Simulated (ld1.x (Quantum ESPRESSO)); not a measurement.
# An ultrasoft potential for Er, from input to tests

Task: generate the file, and judge it by its errors in other configurations, its logarithmic derivatives, its ghosts and its cutoff.

Program: ld1.x (Quantum ESPRESSO) 7.5. Reference atom: LDA (PW92), scalar-relativistic, spherical and spin-unpolarised. All values are calculated.

## 1. The design

Typed settings, in words:

```
element                 : erbium (Er, Z = 68)
type                    : ultrasoft
frozen core             : [Kr] 4d10
valence charge          : 22
reference configuration : 4f12 5s2 5p6 5d0 6s2 6p0
partial waves           : 5s (bound): rcut 1.60, rcutus 1.90 bohr; 6s (bound): rcut 1.60, rcutus 1.90 bohr; 5p (bound): rcut 2.00, rcutus 2.40 bohr; 6p (bound, empty): rcut 2.00, rcutus 2.40 bohr; 5d (bound, empty): rcut 1.90, rcutus 2.45 bohr; 5d channel at 0.85 Ry: rcut 1.90, rcutus 2.45 bohr; 4f (bound): rcut 0.80, rcutus 0.95 bohr; 4f channel at 3.95 Ry: rcut 0.80, rcutus 0.95 bohr
local potential         : all-electron potential smoothed inside 1.40 bohr (lloc = -1)
core correction         : a·sin(br)/r model core, default radius (core density twice the valence density)
augmentation charge     : PSQ, radius 0.90 bohr
```

An earlier all-electron run gives the scale for the radii.

All-electron outer shells of the reference configuration (LDA (PW92), scalar-relativistic, ld1.x):

```json
{"shell": "4p", "level (eV)": "-313.93", "outermost node (bohr)": "0.27", "outermost maximum (bohr)": "0.49"}
{"shell": "4d", "level (eV)": "-165.20", "outermost node (bohr)": "0.25", "outermost maximum (bohr)": "0.51"}
{"shell": "5s", "level (eV)": "-52.02", "outermost node (bohr)": "0.60", "outermost maximum (bohr)": "1.11"}
{"shell": "5p", "level (eV)": "-26.53", "outermost node (bohr)": "0.65", "outermost maximum (bohr)": "1.28"}
{"shell": "6s", "level (eV)": "-3.99", "outermost node (bohr)": "1.52", "outermost maximum (bohr)": "3.30"}
{"shell": "4f", "level (eV)": "-3.36", "outermost node (bohr)": "–", "outermost maximum (bohr)": "0.51"}
{"shell": "6p", "level (eV)": "-1.18", "outermost node (bohr)": "1.87", "outermost maximum (bohr)": "4.74"}
{"shell": "5d", "level (eV)": "-1.08", "outermost node (bohr)": "0.73", "outermost maximum (bohr)": "2.13"}
```

## 2. Generating the potential

Er.in reads:

```
 &input
   title='Er', zed=68., rel=1, dft='PW', iswitch=3,
   config='[Xe] 4f12 5d0 6s2 6p0',
   nld=4, rlderiv=2.65, eminld=-6.0, emaxld=5.0, deld=0.02
 /
 &inputp
   pseudotype=3, tm=.true., lloc=-1, rcloc=1.40,
   nlcc=.true.,
   which_augfun='PSQ', rmatch_augfun=0.90,
   file_pseudopw='Er.UPF', file_wfcaegen='ae.wfc', file_wfcncgen='nc.wfc', file_beta='beta', file_chi='chi', file_wfcusgen='us.wfc'
 /
8
5S  1  0   2.00   0.00  1.60  1.90  0.0
6S  2  0   2.00   0.00  1.60  1.90  0.0
5P  2  1   6.00   0.00  2.00  2.40  0.0
6P  3  1   0.00   0.00  2.00  2.40  0.0
5D  3  2   0.00   0.00  1.90  2.45  0.0
5D  3  2   0.00   0.85  1.90  2.45  0.0
4F  4  3  12.00   0.00  0.80  0.95  0.0
4F  4  3   0.00   3.95  0.80  0.95  0.0
 &test
   configts(1)='4f12 5s2 5p6 5d0 6s2 6p0'
 /
```

On the command line:

```bash
$ ld1.x < Er.in > Er.out
```

What the program wrote to Er.out (without the banner and most projector matrices):

```text
     Program LD1 v.7.5
     --------------------------- All-electron run ----------------------------

     Er
     scalar relativistic calculation

     atomic number is 68.00
     dft =PW   lsd =0 sic =0 latt =0  beta=0.20 tr2=1.0E-14
     Exchange-correlation= PW
                           (   1   4   0   0   0   0   0)
     mesh =1267 r(mesh) = 100.03222 a.u. xmin = -7.00 dx = 0.01250
     1 Ry =  13.60569312 eV, c = 137.03599908

     n l     nl                  e(Ry)          e(Ha)          e(eV)
     1 0     1S 1( 2.00)     -4213.3430     -2106.6715    -57325.4523
     2 0     2S 1( 2.00)      -707.9059      -353.9529     -9631.5498
     2 1     2P 1( 6.00)      -626.3537      -313.1768     -8521.9759
     3 0     3S 1( 2.00)      -158.5735       -79.2868     -2157.5024
     3 1     3P 1( 6.00)      -133.7693       -66.8847     -1820.0246
     4 0     4S 1( 2.00)       -31.2352       -15.6176      -424.9764
     4 1     4P 1( 6.00)       -23.0735       -11.5367      -313.9309
     3 2     3D 1(10.00)      -102.6669       -51.3335     -1396.8545
     5 0     5S 1( 2.00)        -3.8237        -1.9118       -52.0237
     5 1     5P 1( 6.00)        -1.9498        -0.9749       -26.5290
     4 2     4D 1(10.00)       -12.1420        -6.0710      -165.2007
     4 3     4F 1(12.00)        -0.2467        -0.1234        -3.3571
     5 2     5D 1( 0.00)        -0.0793        -0.0396        -1.0783
     6 0     6S 1( 2.00)        -0.2929        -0.1465        -3.9857
     6 1     6P 1( 0.00)        -0.0869        -0.0434        -1.1821

     final scf error:  4.8E-16 reached in  33 iterations

     Etot =  -26156.218164 Ry,  -13078.109082 Ha, -355873.477592 eV

     Ekin =   28354.541356 Ry,   14177.270678 Ha,  385783.188329 eV
     Encl =  -64212.190631 Ry,  -32106.095316 Ha, -873651.360485 eV
     Eh   =   10240.155640 Ry,    5120.077820 Ha,  139324.415164 eV
     Exc  =    -538.724528 Ry,    -269.362264 Ha,   -7329.720600 eV

     normalization and overlap integrals

     s(1S/1S) =  1.000000  <r> =   0.0204  <r2> =    0.0006  r(max) =   0.0128
     s(2S/2S) =  1.000000  <r> =   0.0865  <r2> =    0.0088  r(max) =   0.0728
     s(2P/2P) =  1.000000  <r> =   0.0767  <r2> =    0.0072  r(max) =   0.0596
     s(3S/3S) =  1.000000  <r> =   0.2256  <r2> =    0.0581  r(max) =   0.2081
     s(3P/3P) =  1.000000  <r> =   0.2247  <r2> =    0.0585  r(max) =   0.2030
     s(4S/4S) =  1.000000  <r> =   0.5084  <r2> =    0.2919  r(max) =   0.4750
     s(4P/4P) =  1.000000  <r> =   0.5394  <r2> =    0.3312  r(max) =   0.4931
     s(3D/3D) =  1.000000  <r> =   0.2039  <r2> =    0.0488  r(max) =   0.1662
     s(5S/5S) =  1.000000  <r> =   1.2525  <r2> =    1.7697  r(max) =   1.1113
     s(5P/5P) =  1.000000  <r> =   1.4986  <r2> =    2.5675  r(max) =   1.2751
     s(4D/4D) =  1.000000  <r> =   0.5840  <r2> =    0.3963  r(max) =   0.5120
     s(4F/4F) =  1.000001  <r> =   0.8323  <r2> =    0.9759  r(max) =   0.5056
     s(5D/5D) =  1.000000  <r> =   3.5344  <r2> =   16.2915  r(max) =   2.1287
     s(6S/6S) =  1.000000  <r> =   3.9623  <r2> =   17.9335  r(max) =   3.2969
     s(6P/6P) =  1.000000  <r> =   5.7727  <r2> =   38.5593  r(max) =   4.7374

     ------------------------ End of All-electron run ------------------------

     --------------------- Generating US pseudopotential ---------------------

      Generating local potential from pseudized AE potential:
      Matching radius rcloc =   1.4000

      Local pseudo, rcloc= 1.392 Estimated cut-off energy=    12.90 Ry

      Computing core charge for nlcc:

       r > 0.67 : true rho core
       r < 0.67 : rho core = a sin(br)/r    a=  70.98  b=   3.80

      Integrated core pseudo-charge :  17.91
      Wfc-us  5S rcutus= 1.879  Estimated cut-off energy=    15.28 Ry
      Wfc-us  6S rcutus= 1.879  Estimated cut-off energy=    30.11 Ry
      Wfc-us  5P rcutus= 2.412  Estimated cut-off energy=    14.65 Ry
      Wfc-us  6P rcutus= 2.412  Estimated cut-off energy=    27.16 Ry
      Wfc-us  5D rcutus= 2.473  Estimated cut-off energy=    18.28 Ry
      Wfc-us  5D rcutus= 2.473  Estimated cut-off energy=    22.20 Ry
      Wfc-us  4F rcutus= 0.956  Estimated cut-off energy=   171.70 Ry
      Wfc-us  4F rcutus= 0.956  Estimated cut-off energy=   243.42 Ry

     Q pseudized with Bessel functions
     Expected ecutrho=     738.6654 due to l1=  3   l2=  3

     ------------------- End of pseudopotential generation -------------------

     [... the all-electron block is printed once more ...]


     Computing logarithmic derivative in   2.64921
     Computing logarithmic derivative in   2.64921
     Computing the partial wave expansion
     R is outside the sphere for l=    0 j= 0.00
     R is outside the sphere for l=    0 j= 0.00
     R is outside the sphere for l=    1 j= 0.00
     R is outside the sphere for l=    1 j= 0.00
     R is outside the sphere for l=    2 j= 0.00
     R is outside the sphere for l=    2 j= 0.00
     R is outside the sphere for l=    3 j= 0.00
     R is outside the sphere for l=    3 j= 0.00

     ---------------------- Testing the pseudopotential ----------------------

     Er
     scalar relativistic calculation

     atomic number is 68.00   valence charge is 22.00
     dft =PW   lsd =0 sic =0 latt =0  beta=0.20 tr2=1.0E-14
     mesh =1267 r(mesh) = 100.03222 xmin = -7.00 dx = 0.01250

     n l     nl             e AE (Ry)        e PS (Ry)    De AE-PS (Ry)
     4 3     4F   1(12.00)       -0.24675       -0.24667       -0.00008
     1 0     5S   1( 2.00)       -3.82367       -3.82363       -0.00004
     2 1     5P   1( 6.00)       -1.94984       -1.94981       -0.00003
     3 2     5D   1( 0.00)       -0.07925       -0.07924       -0.00001
     2 0     6S   1( 2.00)       -0.29294       -0.29293       -0.00001
     3 1     6P   1( 0.00)       -0.08688       -0.08688       -0.00000

     eps = 2.0E-16  iter =  9

     Etot =  -26156.218164 Ry,  -13078.109082 Ha, -355873.477592 eV
     Etotps =  -455.196914 Ry,    -227.598457 Ha,   -6193.269522 eV

     Ekin =     200.885128 Ry,     100.442564 Ha,    2733.181407 eV
     Encl =    -964.694613 Ry,    -482.347307 Ha,  -13125.338867 eV
     Ehrt =     383.645901 Ry,     191.822951 Ha,    5219.768398 eV
     Ecxc =    -110.827447 Ry,     -55.413723 Ha,   -1507.884230 eV
     (Ecc =     -55.193599 Ry,     -27.596800 Ha,    -750.947174 eV)
     Epseu=      35.794117 Ry,      17.897058 Ha,     487.003771 eV

     ---------------------- End of pseudopotential test ----------------------
```

Wall time 2 s (1 thread of Neoverse-V1, shared host). (Generation and the later configuration tests together.)

All-electron and pseudo partial waves u(r) = r·R(r), from the program's wave files:

| r (bohr) | 6s AE | 6s PS |
| --- | --- | --- |
| 0.123 | -0.0611 | -0.1274 |
| 0.245 | -0.0150 | -0.2423 |
| 0.368 | 0.1464 | -0.3363 |
| 0.490 | 0.1085 | -0.4009 |
| 0.613 | -0.0284 | -0.4333 |
| 0.735 | -0.1555 | -0.4330 |
| 0.858 | -0.2322 | -0.4035 |
| 0.980 | -0.2539 | -0.3506 |
| 1.103 | -0.2317 | -0.2805 |
| 1.225 | -0.1798 | -0.2008 |
| 1.348 | -0.1093 | -0.1159 |
| 1.470 | -0.0308 | -0.0316 |
| 1.593 | 0.0504 | 0.0510 |
| 1.715 | 0.1286 | 0.1289 |
| 1.838 | 0.2023 | 0.2023 |
| 1.960 | 0.2687 | 0.2687 |
| 2.083 | 0.3282 | 0.3282 |
| 2.205 | 0.3795 | 0.3795 |
| 2.328 | 0.4236 | 0.4236 |
| 2.450 | 0.4603 | 0.4603 |
| 2.573 | 0.4905 | 0.4905 |
| 2.695 | 0.5144 | 0.5144 |
| 2.818 | 0.5329 | 0.5329 |
| 2.940 | 0.5464 | 0.5464 |
| 3.063 | 0.5555 | 0.5555 |
| 3.185 | 0.5606 | 0.5606 |

## 3. Configuration tests

Er.test.in reads:

```
 &input
   title='Er', zed=68., rel=1, dft='PW', iswitch=2,
   config='[Xe] 4f12 5d0 6s2 6p0'
 /
 &test
   file_pseudo='Er.UPF', nconf=10,
   configts(1)='4f12 5s2 5p6 5d0 6s2 6p0',
   configts(2)='4f12 5s2 5p6 5d0 6s1 6p0',
   configts(3)='4f12 5s2 5p6 5d0 6s0 6p0',
   configts(4)='4f11 5s2 5p6 5d0 6s0 6p0',
   configts(5)='4f10 5s2 5p6 5d0 6s0 6p0',
   configts(6)='4f12 5s2 5p6 5d1 6s0 6p0',
   configts(7)='4f12 5s2 5p6 5d0 6s0 6p1',
   configts(8)='4f11 5s2 5p6 5d1 6s2 6p0',
   configts(9)='4f12 5s2 5p6 5d0 6s2 6p0', lsdts(9)=1,
   configts(10)='4f12 5s2 5p6 5d0 6s1 6p0', lsdts(10)=1
 /
```

On the command line:

```bash
$ ld1.x < Er.test.in > Er.test.out
```

Er.test.out, the pseudopotential blocks:

```text
     ---------------------- Testing the pseudopotential ----------------------

     Er
     scalar relativistic calculation

     atomic number is 68.00   valence charge is 22.00
     dft =PW   lsd =0 sic =0 latt =0  beta=0.20 tr2=1.0E-14
     mesh =1267 r(mesh) = 100.03222 xmin = -7.00 dx = 0.01250

     n l     nl             e AE (Ry)        e PS (Ry)    De AE-PS (Ry)
     4 3     4F   1(12.00)       -0.24675       -0.24667       -0.00008
     1 0     5S   1( 2.00)       -3.82367       -3.82363       -0.00004
     2 1     5P   1( 6.00)       -1.94984       -1.94981       -0.00003
     3 2     5D   1( 0.00)       -0.07925       -0.07924       -0.00001
     2 0     6S   1( 2.00)       -0.29294       -0.29293       -0.00001
     3 1     6P   1( 0.00)       -0.08688       -0.08688       -0.00000

     eps = 3.7E-16  iter =  9

     Etot =  -26156.218164 Ry,  -13078.109082 Ha, -355873.477592 eV
     Etotps =  -455.196914 Ry,    -227.598457 Ha,   -6193.269525 eV

     Ekin =     200.885128 Ry,     100.442564 Ha,    2733.181403 eV
     Encl =    -964.694613 Ry,    -482.347307 Ha,  -13125.338866 eV
     Ehrt =     383.645901 Ry,     191.822951 Ha,    5219.768397 eV
     Ecxc =    -110.827447 Ry,     -55.413723 Ha,   -1507.884230 eV
     (Ecc =     -55.193599 Ry,     -27.596800 Ha,    -750.947174 eV)
     Epseu=      35.794117 Ry,      17.897058 Ha,     487.003771 eV

     ---------------------- End of pseudopotential test ----------------------

     ---------------------- Testing the pseudopotential ----------------------

     Er
     scalar relativistic calculation

     atomic number is 68.00   valence charge is 22.00
     dft =PW   lsd =0 sic =0 latt =0  beta=0.20 tr2=1.0E-14
     mesh =1267 r(mesh) = 100.03222 xmin = -7.00 dx = 0.01250

     n l     nl             e AE (Ry)        e PS (Ry)    De AE-PS (Ry)
     4 3     4F   1(12.00)       -0.73681       -0.73654       -0.00027
     1 0     5S   1( 2.00)       -4.31912       -4.31913        0.00001
     2 1     5P   1( 6.00)       -2.44368       -2.44372        0.00004
     3 2     5D   1( 0.00)       -0.51023       -0.51018       -0.00004
     2 0     6S   1( 1.00)       -0.68584       -0.68578       -0.00006
     3 1     6P   1( 0.00)       -0.41302       -0.41309        0.00007

     eps = 7.1E-15  iter = 12

     Etot =  -26155.733148 Ry,  -13077.866574 Ha, -355866.878623 eV
     Etotps =  -454.711752 Ry,    -227.355876 Ha,   -6186.668560 eV
     dEtot_ae =       0.485015 Ry
     dEtot_ps =       0.485162 Ry,   Delta E=      -0.000147 Ry

     Ekin =     200.661352 Ry,     100.330676 Ha,    2730.136784 eV
     Encl =    -953.910952 Ry,    -476.955476 Ha,  -12978.619677 eV
     Ehrt =     373.130739 Ry,     186.565369 Ha,    5076.702327 eV
     Ecxc =    -110.524071 Ry,     -55.262036 Ha,   -1503.756596 eV
     (Ecc =     -55.193599 Ry,     -27.596800 Ha,    -750.947174 eV)
     Epseu=      35.931180 Ry,      17.965590 Ha,     488.868603 eV

     ---------------------- End of pseudopotential test ----------------------

     ---------------------- Testing the pseudopotential ----------------------

     Er
     scalar relativistic calculation

     atomic number is 68.00   valence charge is 22.00
     dft =PW   lsd =0 sic =0 latt =0  beta=0.20 tr2=1.0E-14
     mesh =1267 r(mesh) = 100.03222 xmin = -7.00 dx = 0.01250

     n l     nl             e AE (Ry)        e PS (Ry)    De AE-PS (Ry)
     4 3     4F   1(12.00)       -1.30493       -1.30409       -0.00084
     1 0     5S   1( 2.00)       -4.89487       -4.89486       -0.00000
     2 1     5P   1( 6.00)       -3.01511       -3.01523        0.00012
     3 2     5D   1( 0.00)       -1.00410       -1.00412        0.00002
     2 0     6S   1( 0.00)       -1.09403       -1.09401       -0.00002
     3 1     6P   1( 0.00)       -0.74535       -0.74654        0.00119

     eps = 9.0E-15  iter = 12

     Etot =  -26154.839323 Ry,  -13077.419661 Ha, -355854.717506 eV
     Etotps =  -453.817620 Ry,    -226.908810 Ha,   -6174.503274 eV
     dEtot_ae =       1.378841 Ry
     dEtot_ps =       1.379294 Ry,   Delta E=      -0.000453 Ry

     Ekin =     200.155133 Ry,     100.077567 Ha,    2723.249317 eV
     Encl =    -941.405018 Ry,    -470.702509 Ha,  -12808.467784 eV
     Ehrt =     361.429948 Ry,     180.714974 Ha,    4917.504960 eV
     Ecxc =    -110.218121 Ry,     -55.109061 Ha,   -1499.593935 eV
     (Ecc =     -55.193599 Ry,     -27.596800 Ha,    -750.947174 eV)
     Epseu=      36.220438 Ry,      18.110219 Ha,     492.804168 eV

     ---------------------- End of pseudopotential test ----------------------
```

7 tests gave no usable energy difference (4f11 5s2 5p6 5d0 6s0 6p0; 4f10 5s2 5p6 5d0 6s0 6p0; 4f12 5s2 5p6 5d1 6s0 6p0; 4f12 5s2 5p6 5d0 6s0 6p1; others); the test run stopped with "negative rho".

Excitation and ionisation energies from 4f12 5s2 5p6 5d0 6s2 6p0, with the error of the potential.

| valence configuration | charge | ΔE all-electron (eV) | error AE − PS (meV) |
| --- | --- | --- | --- |
| 4f12 5s2 5p6 5d0 6s1 6p0 | +1 | 6.599 | -2.0 |
| 4f12 5s2 5p6 5d0 6s0 6p0 | +2 | 18.760 | -6.2 |

## 4. Does it scatter like the atom?

Taken from the files of the generation run. The phase is arctan(r·u′/u) with u = r·R, unwrapped, with energies in Ry. A pole is an energy at which the radial function vanishes at the test radius. The pseudo phase is shifted by a multiple of π to meet the all-electron one at the reference energy. Levels narrower than the energy grid can be missing from the poles. Left out: s, p, where the overlap operator is not positive , so their phases aren't trusted. The last column is the largest difference on the grid between −1 and +1 Ry.

| channel | radius (bohr) | reference (Ry) | poles AE | poles PS | window around the reference with phases within 0.05 rad (Ry) | largest difference near zero (rad) |
| --- | --- | --- | --- | --- | --- | --- |
| d | 2.65 | -0.08 | 1.08 | 1.08 | below 3.4 | 0.000 |
| f | 2.65 | -0.25 | -0.20, 4.39 | -0.20, 4.39 | the whole range | 0.002 |

Phases (rad) along the scan:

| E (Ry) | f AE | f PS | d AE | d PS |
| --- | --- | --- | --- | --- |
| -6.00 | 1.427 | 1.427 | 1.414 | 1.414 |
| -5.48 | 1.421 | 1.421 | 1.406 | 1.406 |
| -4.96 | 1.414 | 1.414 | 1.397 | 1.397 |
| -4.44 | 1.407 | 1.407 | 1.387 | 1.387 |
| -3.92 | 1.398 | 1.398 | 1.374 | 1.374 |
| -3.40 | 1.388 | 1.388 | 1.358 | 1.358 |
| -2.88 | 1.376 | 1.376 | 1.337 | 1.337 |
| -2.36 | 1.361 | 1.361 | 1.308 | 1.308 |
| -1.84 | 1.341 | 1.341 | 1.265 | 1.265 |
| -1.32 | 1.314 | 1.314 | 1.191 | 1.191 |
| -0.80 | 1.267 | 1.267 | 1.025 | 1.025 |
| -0.28 | 0.135 | 0.138 | 0.372 | 0.372 |
| 0.24 | -1.893 | -1.893 | -1.101 | -1.101 |
| 0.76 | -2.016 | -2.016 | -1.478 | -1.478 |
| 1.28 | -2.241 | -2.241 | -1.614 | -1.614 |
| 1.80 | -2.869 | -2.868 | -1.703 | -1.704 |
| 2.32 | -3.928 | -3.927 | -1.792 | -1.794 |
| 2.84 | -4.380 | -4.379 | -1.919 | -1.927 |
| 3.36 | -4.555 | -4.555 | -2.179 | -2.226 |
| 3.88 | -4.649 | -4.649 | -2.963 | -3.209 |
| 4.40 | -4.713 | -4.713 | -4.001 | -4.163 |
| 4.92 | -4.767 | -4.767 | -4.361 | -4.447 |

## 5. Cutoff and ghost test in a Bessel basis

A separate test, outside the generator: the pseudo-atom's Hamiltonian at the reference potential is diagonalised in spherical Bessel functions j_l(qr) that vanish at 20 bohr, with q² up to the cutoff.

No cutoffs are read. The overlap operator is not positive in s, p (lowest eigenvalue -4.523), so the test is not defined there. The ghost test is not conclusive.

## 6. What came out

| quantity | value |
| --- | --- |
| cutoffs | not determined |
| bound ghosts | not determined |
| largest test error (AE − PS) | -6.2 meV, for 4f12 5s2 5p6 5d0 6s0 6p0 (7 tests unsolved) |
| largest phase difference near zero energy, channels read | 0.002 rad |
| lowest eigenvalue of the overlap (Bessel basis) | -4.523 (s) |
| density cutoff estimated by the generator | 739 Ry |

The overlap operator is not positive definite in s, p, so a plane-wave run would break down once the basis is large enough. The worst unpolarised test, 4f12 5s2 5p6 5d0 6s0 6p0, is off by 6.2 meV on 18.8 eV; by total energies transferability rates as good where solved. The test run broke off, so later configurations gave nothing; the verdict rests on few tests. No cutoffs are read. Ghosts could not be judged. Near zero energy the phases of the channels with partial waves that could be evaluated agree within 0.002 rad.
